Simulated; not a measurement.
# Zr3Ag: what a guessed cell relaxes into, part 2 of 2

The task: take a trial cell of Zr3Ag to zero force and stress.

DFT PBE, scalar-relativistic, plane waves, PAW. Earlier steps stand in the parts before.

### 4 Spin check on a coarse mesh

Contents of input.yaml:

```yaml
crystal:
  lattice:
    - [0.0, 3.4845271519, 3.4845271519]
    - [3.4845271519, 0.0, 3.4845271519]
    - [3.4845271519, 3.4845271519, 0.0]
  atoms:
    - { symbol: Zr, position: [0.5, 0.5, 0.5], spin: 1.0 }
    - { symbol: Zr, position: [0.25, 0.25, 0.25], spin: 1.0 }
    - { symbol: Zr, position: [0.75, 0.75, 0.75], spin: 1.0 }
    - { symbol: Ag, position: [0.0, 0.0, 0.0] }
basis:
  ecutwfc: 420
kpoints:
  mp_grid: { grid: [4, 4, 4] }
hamiltonian:
  xc: pbe
scf:
  occupations: { method: gaussian, width: 0.1 }
  lower_state_search: "off"
output:
  forces: true
  stress: true
  eigenvalues: true
  populations: true
magnetization:
  spin_polarized: true
```

Started as:

```sh
> dft run input.yaml --threads 1 --pin off --max-ram 2048MiB --backend cpu --events-out ev --progress --plain --runs-dir out
```

Output, shortened:

```text
[...]
SCF converged after 25 iterations
Magnetization: 0.1525 μB (27.5763 up, 27.4237 down)
Absolute magnetization: 0.1595 μB (∫|ρ↑−ρ↓|, with the PAW one-centre terms)
Spin contamination: 0.0011 ħ² per cell (⟨S²⟩ above its minimum at these occupations)
Per-site moments (μB) at R_I (Å): [(0.07362279519609932, 1.2447967264103406), (0.01513724306042679, 1.2447967264103406), (0.015137243060426742, 1.2447967264103406), (0.001618947672793479, 1.2447967264103406)]
Free energy (F): -20141.713830 eV
[...]
E sigma→0 (E₀):  -20141.699571 eV
Entropy (-TS):   -0.028518 eV (-7.129 meV/atom)
Fermi energy:    14.984977 eV
[...]
--- Forces (eV/Å), atoms counted from 1 ---
  atom   1  Zr     0.00000000    -0.00000000    -0.00000000
  atom   2  Zr     0.00000000     0.00000000     0.00000000
  atom   3  Zr     0.00000000    -0.00000000    -0.00000000
  atom   4  Ag    -0.00000000    -0.00000000     0.00000000
[...]
--- Stress (GPa, compression-positive) ---
        0.091288      -0.000000       0.000000
       -0.000000       0.091288      -0.000000
        0.000000      -0.000000       0.091288
  P = ⅓ Tr σ = 0.0913 GPa (0.913 kbar)
--- Band table (eV; the first three rows and the last of 16) ---
[...]
--- Löwdin populations: 4 sites ---
  site symbol       q [e]    m [muB]
     0     Zr     12.2343     0.1101
     1     Zr     11.9811     0.0190
     2     Zr     11.9811     0.0190
     3     Ag     18.4757     0.0025
  spilling = 0.005959 (of n_electrons = 55.000000)
```

Run time: 9.2 s. Hardware: 1 thread of Arm Neoverse V2, shared host; peak memory 0.36 GiB.

By site:

| atom | moment in the atom's sphere (μB) | Löwdin electrons |
| --- | --- | --- |
| Zr1 | 0.07 | 12.23 |
| Zr2 | 0.02 | 11.98 |
| Zr3 | 0.02 | 11.98 |
| Ag4 | 0.00 | 18.48 |

The Löwdin counts miss 0.33 of the 55 electrons, which the atomic orbitals do not span, so they are no charges.

The same cell is solved with trial moments on Zr. The largest site moment that stays is 0.07 μB and the cell's total 0.15 μB. The workflow keeps spin only above 0.25 μB on a site, so the next run goes without spin.

### 5 Relaxation on the finer mesh

The end of the coarse run is made exact in the group found at a tolerance of 0.06 Å and reduced to its primitive cell.

Contents of input.yaml:

```yaml
crystal:
  lattice:
    - [0.0, 3.4845271519, 3.4845271519]
    - [3.4845271519, 0.0, 3.4845271519]
    - [3.4845271519, 3.4845271519, 0.0]
  atoms:
    - { symbol: Zr, position: [0.5, 0.5, 0.5] }
    - { symbol: Zr, position: [0.25, 0.25, 0.25] }
    - { symbol: Zr, position: [0.75, 0.75, 0.75] }
    - { symbol: Ag, position: [0.0, 0.0, 0.0] }
basis:
  ecutwfc: 420
kpoints:
  mp_grid: { grid: [12, 12, 12] }
hamiltonian:
  xc: pbe
scf:
  occupations: { method: gaussian, width: 0.1 }
output:
  forces: true
  stress: true
  eigenvalues: true
relax:
  adjacent_minimum: "off"
  f_tol: 0.01
  max_steps: 80
  cell: { stress_tol: 0.05 }
```

Started as:

```sh
> dft run input.yaml --threads 1 --pin off --max-ram 2048MiB --backend cpu --events-out ev --progress --plain --runs-dir out
```

Output, shortened:

```text
Warning: RAYON_NUM_THREADS=1 ignored (pool sized by the plan → 1); use --threads N
[...]
[... 4 set-up lines as earlier in the session ...]
[...]
Crystal: 4 atoms, lattice volume = 84.618 Å³
Basis set: ecut = 420 eV, 1639 PW (Γ), exchange–correlation on 72×72×72 points (8 copies of the dense FFT grid, shifted against one another)
Bands: 33, of which v1, the nominal top of the filled ones, is band 28 counted from 1 (27 counted from 0)
[... 1 set-up line as earlier in the session ...]
Space group: Fm-3m (ITA 225), of the structure as read, at distance tolerance 4.4e-5 Å
k-points: 72 of 1728
[...]
SCF iter   1: F=—  HF=-20141.703163 eV  |F-HF|=—  |Δ(HF+E_count)|=         —  Δρ=3.66e-3  dr2=5.52e-3  ethr=1.77e-3  ⟨swp⟩=3.6  Hψ=7475  notcnv=0
[...]
  atom   1  Zr     0.00000000    -0.00000000    -0.00000000
  atom   2  Zr     0.00000000     0.00000000     0.00000000
  atom   3  Zr     0.00000000     0.00000000    -0.00000000
  atom   4  Ag    -0.00000000    -0.00000000     0.00000000
[...]
--- Stress (GPa, compression-positive) ---
        0.012054      -0.000000       0.000000
       -0.000000       0.012054      -0.000000
        0.000000       0.000000       0.012054
  P = ⅓ Tr σ = 0.0121 GPa (0.121 kbar)
--- Band table (eV; the first three rows and the last of 72) ---
[...]
--- Relaxed structure (1 steps of the walk, 1 accepted, 1 SCFs on fresh bases) ---
  F+E_penalty+E_count = -20141.70552463 eV   max|allowed force component| = 1.301e-17 eV/Å   (the final SCF, on the basis selected at the relaxed cell)
  cell:  # Å, volume = 84.6178 Å³
    - [0.0, 3.4845271519, 3.4845271519]
    - [3.4845271519, 0.0, 3.4845271519]
    - [3.4845271519, 3.4845271519, 0.0]
  atoms:
    - { symbol: Zr, position: [0.5, 0.5, 0.5] }
    - { symbol: Zr, position: [0.25, 0.25, 0.25] }
    - { symbol: Zr, position: [0.75, 0.75, 0.75] }
    - { symbol: Ag, position: [0.0, 0.0, 0.0] }
```

Run time: 19 s. Hardware: 1 thread of Arm Neoverse V2, shared host; peak memory 0.46 GiB.

Step by step:

| step | energy from step 1 (eV/cell) | largest force component (eV/Å) | pressure (GPa) | volume (Å³) |
| --- | --- | --- | --- | --- |
| 1 | 0.0000 | 0.0000 | 0.01 | 84.62 |
| 2 | 0.0000 | 0.0000 | 0.01 | 84.62 |

Step 1 is the start. Step 2 repeats the geometry before it on a plane-wave basis chosen anew for that cell, so its energy need not be comparable with the rows above.

Lengths and angles in the start's conventional setting:

|  | before | after | change |
| --- | --- | --- | --- |
| a (Å) | 6.969 | 6.969 | 0.0 % |
| b (Å) | 6.969 | 6.969 | 0.0 % |
| c (Å) | 6.969 | 6.969 | 0.0 % |
| volume (Å³/atom) | 21.15 | 21.15 | 0.0 % |
| shortest distance (Å) | 3.018 | 3.018 | 0.0 % |
| space group (0.01 Å) | Fm-3m | Fm-3m | same |

The run keeps the 48 symmetry operations of the start, so it could not have lowered the symmetry.

### 6 Outcome

This closing draws on all 2 parts. Changes of volume or cell count from the first structure of part 1.

| quantity | value |
| --- | --- |
| symmetry at the end (tolerance 0.05 Å) | space group Fm-3m (No. 225) |
| conventional cell | a = 6.969 Å, b = 6.969 Å, c = 6.969 Å, α = 90.00°, β = 90.00°, γ = 90.00° |
| volume | 21.15 Å³/atom |
| energy over the elements | +0.09 eV/atom |
| gap on the mesh | none (metal) |

**Reading.** The space group Fm-3m (No. 225) is kept, and the volume per atom grows by 7.6 % from the first guess. With a positive formation energy it can't be a ground state. No finished test with a distortion of lower symmetry is shown, so the end may be a saddle point. Other magnetic orders were not searched.
